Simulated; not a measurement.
# Ag3O: one candidate of a structure search, part 3 of 3

Where does this trial cell of Ag3O go when cell and atoms are let free?

DFT PBE, scalar-relativistic, plane waves, PAW.

### 5 Another rough relaxation

The end of the coarse run is made exact in the group found at a tolerance of 0.06 Å and reduced to its primitive cell.

The input, input.yaml:

```yaml
crystal:
  lattice:
    - [-2.6173241464, 2.6173241464, 2.6173241464]
    - [2.6173241464, -2.6173241464, 2.6173241464]
    - [2.6173241464, 2.6173241464, -2.6173241464]
  atoms:
    - { symbol: Ag, position: [0.0, 0.5, 0.5] }
    - { symbol: Ag, position: [0.5, 0.0, 0.5] }
    - { symbol: Ag, position: [0.5, 0.5, 0.0] }
    - { symbol: O, position: [0.0, 0.0, 0.0] }
basis:
  ecutwfc: 420
kpoints:
  mp_grid: { grid: [6, 6, 6] }
hamiltonian:
  xc: pbe
scf:
  occupations: { method: gaussian, width: 0.1 }
  lower_state_search: "off"
output:
  forces: true
  stress: true
  eigenvalues: true
relax:
  adjacent_minimum: "off"
  f_tol: 0.04
  max_steps: 70
  cell: { stress_tol: 0.4 }
```

Started as:

```sh
dft run input.yaml --threads 1 --pin off --max-ram 2560MiB --backend cpu --events-out ev --progress --plain --runs-dir out
```

Output (excerpt; [...] marks lines left out):

```text
Warning: RAYON_NUM_THREADS=1 ignored (pool sized by the plan → 1); use --threads N
[...]
Pseudopotentials: kind: paw
Pseudopotential: Ag, paw, valence charge 19, recommended cutoff 420 eV (normal), Ag.paw
Pseudopotential: O, paw, valence charge 6, recommended cutoff 420 eV (normal), O.paw
Functional definition: PBE
[...]
Crystal: 4 atoms, lattice volume = 71.719 Å³
[...]
  cell:  # Å, volume = 71.1525 Å³
    - [-2.6104184853757566, 2.6104184853757566, 2.6104184853757566]
    - [2.6104184853757566, -2.6104184853757566, 2.6104184853757566]
    - [2.6104184853757566, 2.6104184853757566, -2.6104184853757566]
  atoms:
    - { symbol: Ag, position: [1.054151019146873e-35, 0.5, 0.5] }
    - { symbol: Ag, position: [0.5, 1.5997782098714014e-36, 0.5] }
    - { symbol: Ag, position: [0.5, 0.5, 1.5419228738685884e-35] }
    - { symbol: O, position: [9.341709749911466e-37, -4.048074224961635e-36, -2.2515915807478916e-36] }
```

It took 6.6 s on 1 thread of Arm Neoverse V2, shared host; peak memory 0.34 GiB.

The steps of the relaxation:

| step | energy from step 1 (eV/cell) | largest force component (eV/Å) | pressure (GPa) | volume (Å³) |
| --- | --- | --- | --- | --- |
| 1 | 0.0000 | 0.0000 | -0.47 | 71.72 |
| 2 | -0.0014 | 0.0000 | 0.15 | 71.15 |
| 3 | -0.0003 | 0.0000 | 0.13 | 71.15 |

Step 1 is the start. Step 3 repeats the geometry before it on a plane-wave basis chosen anew for that cell, so its energy need not be comparable with the rows above.

Lengths and angles in the start's conventional setting:

|  | before | after | change |
| --- | --- | --- | --- |
| a (Å) | 5.235 | 5.221 | -0.3 % |
| b (Å) | 5.235 | 5.221 | -0.3 % |
| c (Å) | 5.235 | 5.221 | -0.3 % |
| volume (Å³/atom) | 17.93 | 17.79 | -0.8 % |
| shortest distance (Å) | 2.617 | 2.610 | -0.3 % |
| space group (0.01 Å) | Im-3m | Im-3m | same |

Forces and stress were held to the start's 48 operations: a distortion of lower symmetry was not tested.

### 6 Spin check on a coarse mesh

The input, input.yaml:

```yaml
crystal:
  lattice:
    - [-2.6104184854, 2.6104184854, 2.6104184854]
    - [2.6104184854, -2.6104184854, 2.6104184854]
    - [2.6104184854, 2.6104184854, -2.6104184854]
  atoms:
    - { symbol: Ag, position: [0.0, 0.5, 0.5], spin: 1.0 }
    - { symbol: Ag, position: [0.5, 0.0, 0.5], spin: 1.0 }
    - { symbol: Ag, position: [0.5, 0.5, 0.0], spin: 1.0 }
    - { symbol: O, position: [0.0, 0.0, 0.0] }
basis:
  ecutwfc: 420
kpoints:
  mp_grid: { grid: [6, 6, 6] }
hamiltonian:
  xc: pbe
scf:
  occupations: { method: gaussian, width: 0.1 }
  lower_state_search: "off"
output:
  forces: true
  stress: true
  eigenvalues: true
  populations: true
magnetization:
  spin_polarized: true
```

Started as:

```sh
dft run input.yaml --threads 1 --pin off --max-ram 2560MiB --backend cpu --events-out ev --progress --plain --runs-dir out
```

Output (excerpt; [...] marks lines left out):

```text
[...]
SCF converged after 15 iterations
Magnetization: 0.0000 μB (31.5000 up, 31.5000 down)
Absolute magnetization: 0.0000 μB (∫|ρ↑−ρ↓|, with the PAW one-centre terms)
Spin contamination: 0.0000 ħ² per cell (⟨S²⟩ above its minimum at these occupations)
[...]
        0.134897      -0.000000       0.000000
       -0.000000       0.134897       0.000000
        0.000000       0.000000       0.134897
  P = ⅓ Tr σ = 0.1349 GPa (1.349 kbar)
--- Band table (eV; the first three rows and the last of 32) ---
[...]
--- Löwdin populations: 4 sites ---
  site symbol       q [e]    m [muB]
     0     Ag     18.6413     0.0000
     1     Ag     18.6413     0.0000
     2     Ag     18.6413     0.0000
     3      O      6.8181     0.0000
  spilling = 0.004096 (of n_electrons = 63.000000)
```

Wall time 7.7 s (1 thread of Arm Neoverse V2, shared host); peak memory 0.35 GiB.

Site by site:

```
atom  Löwdin electrons
 Ag1             18.64
 Ag2             18.64
 Ag3             18.64
  O4              6.82
```

The Löwdin counts miss 0.26 of the 63 electrons, which the atomic orbitals do not span, so they are no charges.

The same cell is solved with trial moments on Ag. The largest site moment that stays is 0.00 μB and the cell's total 0.00 μB. The workflow keeps spin only above 0.25 μB on a site, so the next run goes without spin.

### 7 Full relaxation

The end of the coarse run is made exact in the group found at a tolerance of 0.06 Å and reduced to its primitive cell.

The input, input.yaml:

```yaml
crystal:
  lattice:
    - [-2.6104184854, 2.6104184854, 2.6104184854]
    - [2.6104184854, -2.6104184854, 2.6104184854]
    - [2.6104184854, 2.6104184854, -2.6104184854]
  atoms:
    - { symbol: Ag, position: [0.0, 0.5, 0.5] }
    - { symbol: Ag, position: [0.5, 0.0, 0.5] }
    - { symbol: Ag, position: [0.5, 0.5, 0.0] }
    - { symbol: O, position: [0.0, 0.0, 0.0] }
basis:
  ecutwfc: 420
kpoints:
  mp_grid: { grid: [12, 12, 12] }
hamiltonian:
  xc: pbe
scf:
  occupations: { method: gaussian, width: 0.1 }
output:
  forces: true
  stress: true
  eigenvalues: true
  write_density: true
  write_potential: true
  elf: true
  volumetric_format: npy
relax:
  adjacent_minimum: "off"
  f_tol: 0.01
  max_steps: 80
  cell: { stress_tol: 0.05 }
```

Started as:

```sh
dft run input.yaml --threads 1 --pin off --max-ram 2560MiB --backend cpu --events-out ev --progress --plain --runs-dir out
```

Output (excerpt; [...] marks lines left out):

```text
Warning: RAYON_NUM_THREADS=1 ignored (pool sized by the plan → 1); use --threads N
[...]
[... 4 set-up lines as earlier in the session ...]
[...]
Crystal: 4 atoms, lattice volume = 71.153 Å³
[...]
  cell:  # Å, volume = 71.3198 Å³
    - [-2.6124623560759566, 2.6124623560759566, 2.6124623560759566]
    - [2.6124623560759566, -2.6124623560759566, 2.6124623560759566]
    - [2.6124623560759566, 2.6124623560759566, -2.6124623560759566]
  atoms:
    - { symbol: Ag, position: [-3.454102260891122e-36, 0.5, 0.5] }
    - { symbol: Ag, position: [0.5, 5.2780776451264776e-36, 0.5] }
    - { symbol: Ag, position: [0.5, 0.5, 1.7399177462050035e-36] }
    - { symbol: O, position: [-2.581770310932249e-37, 7.955455027872628e-37, 7.655249177764228e-37] }
```

Wall time 28 s (1 thread of Arm Neoverse V2, shared host); peak memory 0.43 GiB.

The steps of the relaxation:

| step | energy from step 1 (eV/cell) | largest force component (eV/Å) | pressure (GPa) | volume (Å³) |
| --- | --- | --- | --- | --- |
| 1 | 0.0000 | 0.0000 | 0.14 | 71.15 |
| 2 | 0.0002 | 0.0000 | -0.04 | 71.32 |
| 3 | 0.0000 | 0.0000 | -0.04 | 71.32 |

Step 1 is the start. Step 3 repeats the geometry before it on a plane-wave basis chosen anew for that cell, so its energy need not be comparable with the rows above.

Lengths and angles in the start's conventional setting:

|  | before | after | change |
| --- | --- | --- | --- |
| a (Å) | 5.221 | 5.225 | +0.1 % |
| b (Å) | 5.221 | 5.225 | +0.1 % |
| c (Å) | 5.221 | 5.225 | +0.1 % |
| volume (Å³/atom) | 17.79 | 17.83 | +0.2 % |
| shortest distance (Å) | 2.610 | 2.612 | +0.1 % |
| space group (0.01 Å) | Im-3m | Im-3m | same |

Forces and stress were held to the start's 48 operations: a distortion of lower symmetry was not tested.

The maps below are laid out on this run's own conventional cell (a, b, c = 5.225, 5.225, 5.225 Å).

Density in a lattice plane of the grid's cell (edges 5.22 and 5.22 Å, at 0.000 of the third edge), which holds Ag and O.

Ten even steps from '0' (0.08 e/Å³) to '9' (20.19 e/Å³):
```
221000000146864100000012
110000000013332000000001
000000000000100000000000
000000000000000000000000
000000000000000000000000
000000000000000000000000
100000000000100000000000
431000000023332000000023
864100000146864100000146
985200000258985200000258
864100000146864100000146
432000000023332000000013
100000000000100000000000
000000000000000000000000
000000000000000000000000
000000000000000000000000
000000000000100000000000
110000000023331000000001
221000000146864100000012
331000000258985200000013
```
Columns run along the first of these edges and rows up along the second, over one cell in 24 and 20 even steps from the bottom left corner. Atoms in the plane (fractional): Ag at (0.50, 0.00), Ag at (0.50, 0.50), Ag at (0.00, 0.50), O at (0.00, 0.00).

ELF in the same plane.

Values, 12 rows by 12 columns:
```
0.77 0.81 0.50 0.11 0.27 0.55 0.65 0.55 0.27 0.11 0.50 0.81
0.62 0.50 0.21 0.09 0.16 0.29 0.35 0.29 0.16 0.09 0.21 0.50
0.12 0.11 0.09 0.09 0.13 0.16 0.17 0.16 0.13 0.09 0.09 0.11
0.34 0.27 0.16 0.13 0.18 0.29 0.35 0.29 0.18 0.13 0.16 0.27
0.66 0.55 0.29 0.16 0.29 0.55 0.65 0.55 0.29 0.16 0.29 0.55
0.85 0.65 0.35 0.17 0.35 0.65 0.85 0.65 0.35 0.17 0.35 0.65
0.66 0.55 0.29 0.16 0.29 0.55 0.65 0.55 0.29 0.16 0.29 0.55
0.34 0.27 0.16 0.13 0.18 0.29 0.35 0.29 0.18 0.13 0.16 0.27
0.12 0.11 0.09 0.09 0.13 0.16 0.17 0.16 0.13 0.09 0.09 0.11
0.62 0.50 0.21 0.09 0.16 0.29 0.35 0.29 0.16 0.09 0.21 0.50
0.77 0.81 0.50 0.11 0.27 0.55 0.65 0.55 0.27 0.11 0.50 0.81
0.31 0.77 0.62 0.12 0.34 0.66 0.85 0.66 0.34 0.12 0.62 0.77
```
Columns run along the first of these edges and rows up along the second, over one cell in 12 and 12 even steps from the bottom left corner. Atoms in the plane (fractional): Ag at (0.50, 0.00), Ag at (0.50, 0.50), Ag at (0.00, 0.50), O at (0.00, 0.00).

Both are smooth fields of the valence electrons: close to the nuclei they are not physical.

Outside the cores ELF peaks at 0.82 in the shell around O, 0.6 Å from O.

### 8 Summary of results

This closing draws on all 3 parts. Changes of volume or cell count from the first structure of part 1.

| quantity | value |
| --- | --- |
| symmetry at the end (tolerance 0.05 Å) | space group Im-3m (No. 229) |
| conventional cell | a = 5.225 Å, b = 5.225 Å, c = 5.225 Å, α = 90.00°, β = 90.00°, γ = 90.00° |
| volume | 17.83 Å³/atom |
| energy over the elements (uncorrected; H, N, O, F and Cl as molecules) | +0.46 eV/atom |
| gap on the mesh | none (metal) |

**Reading.** The space group Im-3m (No. 229) is kept, and the volume per atom shrinks by 15.6 % from the first guess. The formation energy is positive, so the separate elements lie lower. No finished test with a distortion of lower symmetry is shown, so the end may be a saddle point. Some metallic runs here have no spin polarisation while others do, so their energies compare only roughly. Other magnetic orders were not searched.
